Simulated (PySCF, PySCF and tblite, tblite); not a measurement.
# C6H6N2O2: telling isomers apart by computed NMR, part 3 of 3

PySCF and tblite. Atoms count from 0. Earlier steps stand in the parts before.

## 8. Averages, isomer B: properties at PBE0/pcSseg-1

What the job is given:

```
{"job": {"study": "conf", "smiles": "CC(=O)Oc1ccnnc1", "search": {"seed": 4261, "n_embed": 90, "ff_keep": 18, "window": 2.5, "nmax": 6, "temps": [250, 298.15, 350], "t_ref": 298.15, "order": 0.002}, "level": {"nmr": {"xc": "PBE0", "basis": "pcSseg-1"}}, "kind": "conf"}, "charge": 0, "multiplicity": 1}
C      3.042466     0.170549    -0.220091
C      1.613612     0.598602    -0.041139
O      1.249955     1.686479     0.303471
O      0.792218    -0.436947    -0.334180
C     -0.579327    -0.365737    -0.319893
C     -1.358453     0.776058    -0.244393
C     -2.739552     0.575880    -0.269758
N     -3.303459    -0.609644    -0.361250
N     -2.566901    -1.678216    -0.437433
C     -1.257705    -1.591924    -0.420145
H      3.332815     0.360521    -1.252467
H      3.150372    -0.890853    -0.018819
H      3.681967     0.757103     0.432759
H     -0.936135     1.763559    -0.165002
H     -3.420198     1.413330    -0.214008
H     -0.709274    -2.519817    -0.487828
```

Standard output:

```text
conformer  sym    E(xTB)   E(DFT)   G(298.15 K)  weight  dipole/D
    1     C1      0.000    0.000    0.000   0.7890    4.512
    2     C1      0.618    0.813    0.782   0.2110    5.729

mean shielding (ppm) by class
class atoms           250 K   298.15 K      350 K
  0 C  0            162.119    162.132    162.144
  1 C  1             11.698     11.785      11.86
  2 O  2           -131.932   -131.891   -131.855
  3 O  3             96.067     96.136     96.196
  4 C  4             29.761      29.77     29.778
  5 C  5             67.768     67.766     67.765
  6 C  6             31.037      31.04     31.043
  7 N  7           -192.755   -192.868   -192.968
  8 N  8            -203.89   -204.128   -204.337
  9 C  9             39.556     39.514     39.476
 10 H  10,11,12      29.322     29.323     29.324
 11 H  13            23.268     23.334     23.392
 12 H  14            22.158     22.155     22.152
 13 H  15            22.157     22.106     22.061
```

It took 54 s on 1 thread of AMD EPYC 7B13, shared host. This counts the runs that the step sums up.

The search (ETKDG and KDG, MMFF94s, GFN2-xTB) embedded 90 structures, kept 2 distinct ones after the force field and 2 after xTB; 2 were carried on (window 2.5 kcal/mol at the search's own energies). Energies: PBE0/pcSseg-1 with D3(BJ).

The conformers at 298 K:

```tsv
no.	group	mirror pair	ΔE xTB	ΔE DFT	ΔG	weight (%)	μ (D)	O2–C1–O3–C4 (°)	C1–O3–C4–C5 (°)	A, B, C (GHz)
1	C1	yes	0.00	0.00	0.00	78.9	4.51	2	12	3.98, 0.82, 0.68
2	C1	yes	0.62	0.81	0.78	21.1	5.73	-4	160	3.95, 0.83, 0.70
```

Energies in kcal/mol. ΔG holds xTB vibrations and rotation, symmetry numbers and mirror pairs.

Weights (%) by temperature:

```tsv
no.	250 K	298 K	350 K
1	82.8	78.9	75.5
2	17.2	21.1	24.5
```

How the weights hang on the way they are made:

```tsv
scheme	1	2	mean μ (D)
DFT free energy	79	21	4.77
DFT energy, symmetry counted	80	20	4.76
DFT energy alone	80	20	4.76
xTB energy, symmetry counted	74	26	4.83
xTB free energy	73	27	4.84
lowest conformer only	100	0	4.51
equal weights	50	50	5.12
conformers found from three starts alone	0	100	5.73
```

Shifts against references run at the same level (13C TMS 186.9, 1H TMS 31.72, 17O H2O 336.1, 15N NH3 267.7 ppm of shielding), by class of atoms, at 298 K:

```tsv
atoms	environment	no. 1	no. 2	average
C1	ester carbonyl carbon	175.6	173.4	175.1
C4	aromatic carbon bearing oxygen	157.2	157.0	157.2
C6	aromatic CH next to a ring nitrogen	155.9	155.8	155.9
C9	aromatic CH next to a ring nitrogen	147.2	148.3	147.4
C5	aromatic CH	119.2	119.2	119.2
C0	methyl carbon α to a carbonyl	24.9	24.5	24.8
H15	hydrogen on an aromatic CH next to a ring nitrogen	9.33	10.65	9.61
H14	hydrogen on an aromatic CH next to a ring nitrogen	9.54	9.62	9.56
H13	hydrogen on an aromatic CH	8.74	7.03	8.38
H10, H11, H12	hydrogen on a methyl carbon α to a carbonyl	2.40	2.37	2.39
O2	ester carbonyl oxygen	468.2	467.1	468.0
O3	ester alkoxy oxygen	240.3	238.5	239.9
N8	pyridine-type ring nitrogen	470.6	476.7	471.9
N7	pyridine-type ring nitrogen	460.0	462.9	460.6
```

Effective distances for nuclear Overhauser effects, ⟨r⁻⁶⟩^(−1/6) over all pairs of two classes (Å): H13···H14 2.51.

## 9. Shieldings, isomer A, conformer 1: OLYP/pcSseg-1 in dimethylsulfoxide

What the job is given:

```
{"job": {"xc": "OLYP", "basis": "pcSseg-1", "solvent": "dimethylsulfoxide", "grid": 3, "kind": "nmr", "pop": false}, "charge": 0, "multiplicity": 1}
C      3.224501     0.148226    -0.044997
C      1.779015     0.490534    -0.289304
O      1.388956     1.487273    -0.826770
O      0.987842    -0.493411     0.180334
C     -0.389749    -0.491609     0.085428
C     -1.155785     0.672267     0.091475
C     -2.519367     0.488311     0.018419
C     -2.987588    -0.820086    -0.043561
N     -2.192662    -1.876385    -0.027615
N     -0.888414    -1.714376     0.036214
H      3.455613    -0.800238    -0.527064
H      3.388715     0.037021     1.025618
H      3.860581     0.935461    -0.441140
H     -0.706679     1.653160     0.151380
H     -3.203527     1.328217     0.013684
H     -4.049052    -1.035420    -0.101549
```

Standard output:

```text
coarse grid: 14536 points
cycle   1  E = -491.7182086545  dE =  1.724e+00  |g| = 9.980e-01  |ddm| = 3.982e+00
cycle   2  E = -491.0090505669  dE =  7.092e-01  |g| = 2.085e+00  |ddm| = 2.233e+00
cycle   3  E = -491.8640243347  dE = -8.550e-01  |g| = 4.624e-01  |ddm| = 1.765e+00
cycle   4  E = -491.9046544134  dE = -4.063e-02  |g| = 1.416e-01  |ddm| = 4.181e-01
cycle   5  E = -491.9074133940  dE = -2.759e-03  |g| = 6.105e-02  |ddm| = 1.319e-01
cycle   6  E = -491.9081406009  dE = -7.272e-04  |g| = 1.668e-02  |ddm| = 5.640e-02
cycle   7  E = -491.9081927027  dE = -5.210e-05  |g| = 7.002e-03  |ddm| = 1.677e-02
cycle   8  E = -491.9082029539  dE = -1.025e-05  |g| = 2.232e-03  |ddm| = 6.921e-03
cycle   9  E = -491.9082040243  dE = -1.070e-06  |g| = 8.158e-04  |ddm| = 2.644e-03
final grid: 199528 points
cycle  10  E = -491.9832411075  dE = -4.752e-05  |g| = 2.626e-02  |ddm| = 7.800e-02
cycle  11  E = -491.9828281762  dE =  4.129e-04  |g| = 5.419e-02  |ddm| = 5.194e-02
cycle  12  E = -491.9833603558  dE = -5.322e-04  |g| = 5.210e-03  |ddm| = 3.549e-02
cycle  13  E = -491.9833652806  dE = -4.925e-06  |g| = 1.120e-03  |ddm| = 3.799e-03
cycle  14  E = -491.9833654919  dE = -2.113e-07  |g| = 4.021e-04  |ddm| = 1.103e-03
cycle  15  E = -491.9833655257  dE = -3.381e-08  |g| = 1.193e-04  |ddm| = 3.698e-04
cycle  16  E = -491.9833655288  dE = -3.041e-09  |g| = 4.118e-05  |ddm| = 1.335e-04
cycle  17  E = -491.9833655292  dE = -3.942e-10  |g| = 1.528e-05  |ddm| = 4.688e-05
converged SCF energy = -491.9833655292

GIAO shielding tensors (ppm)
atom      isotropic    diamagn.    paramagn.     s11        s22        s33       span
  0 C      158.662     248.090     -89.428    134.643    151.239    190.103     55.461
  1 C       15.137     249.643    -234.506    -87.885     63.164     70.132    158.018
  2 O      -82.602     406.494    -489.096   -353.213   -174.545    279.952    633.165
  3 O       70.380     405.496    -335.116    -63.850     86.822    188.169    252.019
  4 C       20.973     248.964    -227.991    -83.491     49.247     97.162    180.654
  5 C       63.281     255.833    -192.552    -28.432     44.217    174.058    202.490
  6 C       54.472     253.316    -198.845    -56.201     43.385    176.231    232.432
  7 C       33.418     248.570    -215.152    -82.982     37.380    145.856    228.838
  8 N     -157.183     325.192    -482.376   -522.804   -172.937    224.191    746.995
  9 N     -124.235     326.986    -451.221   -451.718   -131.533    210.547    662.265
 10 H       28.840      27.962       0.878     25.059     28.115     33.348      8.289
 11 H       28.883      28.134       0.749     25.806     27.754     33.090      7.285
 12 H       29.582      26.469       3.113     25.727     28.249     34.771      9.044
 13 H       23.284      34.749     -11.465     18.081     22.020     29.751     11.670
 14 H       23.805      30.527      -6.722     20.943     22.562     27.910      6.968
 15 H       22.277      27.112      -4.835     19.815     20.423     26.594      6.779
```

It took 27 s on 1 thread of AMD EPYC 7B13, shared host.

Key values: HOMO -5.58 eV, LUMO -2.35 eV; dipole 3.77 D.

## 10. The ensemble, isomer A: properties at OLYP/pcSseg-1 in dimethylsulfoxide

What the job is given:

```
{"job": {"study": "conf", "smiles": "CC(=O)Oc1cccnn1", "search": {"seed": 4261, "n_embed": 90, "ff_keep": 18, "window": 2.5, "nmax": 6, "temps": [250, 298.15, 350], "t_ref": 298.15, "order": 0.002}, "level": {"nmr": {"xc": "OLYP", "basis": "pcSseg-1", "solvent": "dimethylsulfoxide", "grid": 3}, "alter": {"geometry": "GFN1-xTB"}, "change": "OLYP/pcSseg-1; solvent dimethylsulfoxide; grid level 3; GFN1-xTB geometries"}, "kind": "conf"}, "charge": 0, "multiplicity": 1}
C      3.224501     0.148226    -0.044997
C      1.779015     0.490534    -0.289304
O      1.388956     1.487273    -0.826770
O      0.987842    -0.493411     0.180334
C     -0.389749    -0.491609     0.085428
C     -1.155785     0.672267     0.091475
C     -2.519367     0.488311     0.018419
C     -2.987588    -0.820086    -0.043561
N     -2.192662    -1.876385    -0.027615
N     -0.888414    -1.714376     0.036214
H      3.455613    -0.800238    -0.527064
H      3.388715     0.037021     1.025618
H      3.860581     0.935461    -0.441140
H     -0.706679     1.653160     0.151380
H     -3.203527     1.328217     0.013684
H     -4.049052    -1.035420    -0.101549
```

Standard output:

```text
conformer  sym    E(xTB)   E(DFT)   G(298.15 K)  weight  dipole/D
    1     C1      0.000    0.000    0.000   1.0000    3.771

mean shielding (ppm) by class
class atoms           250 K   298.15 K      350 K
  0 C  0            158.662    158.662    158.662
  1 C  1             15.137     15.137     15.137
  2 O  2            -82.602    -82.602    -82.602
  3 O  3              70.38      70.38      70.38
  4 C  4             20.973     20.973     20.973
  5 C  5             63.281     63.281     63.281
  6 C  6             54.472     54.472     54.472
  7 C  7             33.418     33.418     33.418
  8 N  8           -157.183   -157.183   -157.183
  9 N  9           -124.235   -124.235   -124.235
 10 H  10,11,12      29.102     29.102     29.102
 11 H  13            23.284     23.284     23.284
 12 H  14            23.805     23.805     23.805
 13 H  15            22.277     22.277     22.277
```

It took 27 s on 1 thread of AMD EPYC 7B13, shared host. This counts the runs that the step sums up.

Against the first level, at 298 K (shieldings, ppm; largest changes first):

```tsv
atoms	PBE0/pcSseg-1	OLYP/pcSseg-1 in dimethylsulfoxide	change
N9	-169.1	-124.2	+44.8
N8	-199.8	-157.2	+42.6
O2	-114.3	-82.6	+31.7
C0	162.7	158.7	-4.0
O3	74.1	70.4	-3.7
C1	11.8	15.1	+3.3
C4	19.3	21.0	+1.7
C5	61.6	63.3	+1.7
C6	55.6	54.5	-1.1
H13	23.83	23.28	-0.55
```

Weights: from PBE0/pcSseg-1 energies 1: 100 %; from OLYP/pcSseg-1 in dimethylsulfoxide energies 1: 100 % (with a dispersion term where the level has one and the same thermal terms, so they don't follow from the SCF energies alone). Times: 31 s and 27 s.

## 11. The test of assignment

What the job is given:

```
{"job": {"study": "set", "relation": "regioisomers", "members": [{"smiles": "[CH3:1][C:2](=[O:3])[O:4][c:5]1[cH:6][cH:7][cH:8][n:9][n:10]1"}, {"smiles": "[CH3:1][C:2](=[O:3])[O:4][c:5]1[cH:6][cH:7][n:8][n:9][cH:10]1"}], "charge": 0, "search": {"seed": 4261, "n_embed": 90, "ff_keep": 18, "window": 2.5, "nmax": 6, "temps": [250, 298.15, 350], "t_ref": 298.15, "order": 0.002}, "level": {"nmr": {"xc": "PBE0", "basis": "pcSseg-1"}}, "dp4": {"C": [1.5, 10], "H": [0.12, 10]}, "second_levels": [{"nmr": {"xc": "OLYP", "basis": "pcSseg-1", "solvent": "dimethylsulfoxide", "grid": 3}, "wide": true, "alter": {"geometry": "GFN1-xTB"}, "change": "OLYP/pcSseg-1; solvent dimethylsulfoxide; grid level 3; GFN1-xTB geometries"}], "kind": "set"}, "charge": 0, "multiplicity": 1}
C      3.212312     0.165452    -0.038293
C      1.768938     0.450939    -0.331347
O      1.348532     1.365105    -0.981917
O      0.992801    -0.501556     0.237818
C     -0.372148    -0.493675     0.114155
C     -1.144923     0.673825     0.138793
C     -2.509571     0.500079     0.039052
C     -2.983207    -0.807458    -0.064807
N     -2.182513    -1.854323    -0.061066
N     -0.899217    -1.702130     0.023164
H      3.492636    -0.769368    -0.518646
H      3.352141     0.047456     1.033171
H      3.829770     0.974143    -0.416310
H     -0.692129     1.647793     0.226903
H     -3.184162     1.342500     0.047864
H     -4.036860    -1.029838    -0.147981
```

Standard output:

```text
isomer  G rel   conformers  SMILES
A     0.000      1   CC(=O)Oc1cccnn1
B     2.072      2   CC(=O)Oc1ccnnc1

signals of isomer A at the second level: probabilities [1.0, 0.0]
```

The 2 candidates (regioisomers), with energies and dipoles from their ensembles above, at 298 K; shieldings at PBE0/pcSseg-1:

```tsv
isomer	SMILES	conformers	ΔE	ΔG	μ rms (D)
A	CC(=O)Oc1cccnn1	1	0.00	0.00	3.08
B	CC(=O)Oc1ccnnc1	2	2.42	2.07	4.79
```

Energies in kcal/mol.

The signals of isomer A, computed at a second level (OLYP/pcSseg-1 in dimethylsulfoxide on GFN1-xTB geometries), stand in for a spectrum. The test takes 6 C values, 6 H values (hydrogens on carbon alone). Each candidate's shieldings are matched to them as sorted lists by a straight-line fit, or by a shift alone where signals are few or close (slope 1; a small slope inflates the errors), and the errors are weighed by Student-t tails (C: width 1.5 ppm, H: width 0.12 ppm).

```tsv
candidate	C slope	C mean error	C largest	H slope	H mean error	H largest	P(C)	P(H)	P(all)
A	1.04	0.9	1.5	0.98	0.13	0.32	100.0	98.6	100.0
B	1.02	5.6	13.9	1.13	0.17	0.52	0.0	1.4	0.0
```

Errors in ppm, probabilities in per cent.

## 12. Results

This closing draws on all 3 parts.

```
                                                                quantity                                                 value
                                                    conformers, isomer A  1; the first in weight is no. 1 (C1), 100 % at 298 K
                                       root-mean-square dipole, isomer A                                                3.08 D
                           averaged 13C shifts, isomer A (PBE0/pcSseg-1)           175.1, 167.7, 154.0, 131.4, 125.3, 24.2 ppm
                            averaged 1H shifts, isomer A (PBE0/pcSseg-1)                            9.45, 7.88, 7.53, 2.48 ppm
                                                    conformers, isomer B   2; the first in weight is no. 1 (C1), 79 % at 298 K
                                       root-mean-square dipole, isomer B                                                4.79 D
                           averaged 13C shifts, isomer B (PBE0/pcSseg-1)           175.1, 157.2, 155.9, 147.4, 119.2, 24.8 ppm
                            averaged 1H shifts, isomer B (PBE0/pcSseg-1)                            9.61, 9.56, 8.38, 2.39 ppm
                                                   lowest in free energy                                              isomer A
signals of A (OLYP/pcSseg-1 in dimethylsulfoxide on GFN1-xTB geometries)                                     best fit A, 100 %
```

What this shows: The search found one conformer for isomer A in the window, so the averages are its own values. Conformer 1 leads for isomer B with 79 % at 298 K, and its share goes from 83 % at 250 K to 76 % at 350 K. Among conformers of isomer B over 5 %, H13 differs by 1.72 ppm, while the average moves by 0.12 ppm from 250 to 350 K. Between PBE0/pcSseg-1 and OLYP/pcSseg-1 in dimethylsulfoxide, N9 of isomer A changes most, by 44.8 ppm of raw shielding (the geometries differ too). The test names the right isomer, A, with 100 %. The stand-in spectrum is computed, so it shares conformers and some errors with the candidates; a measured one would test harder.
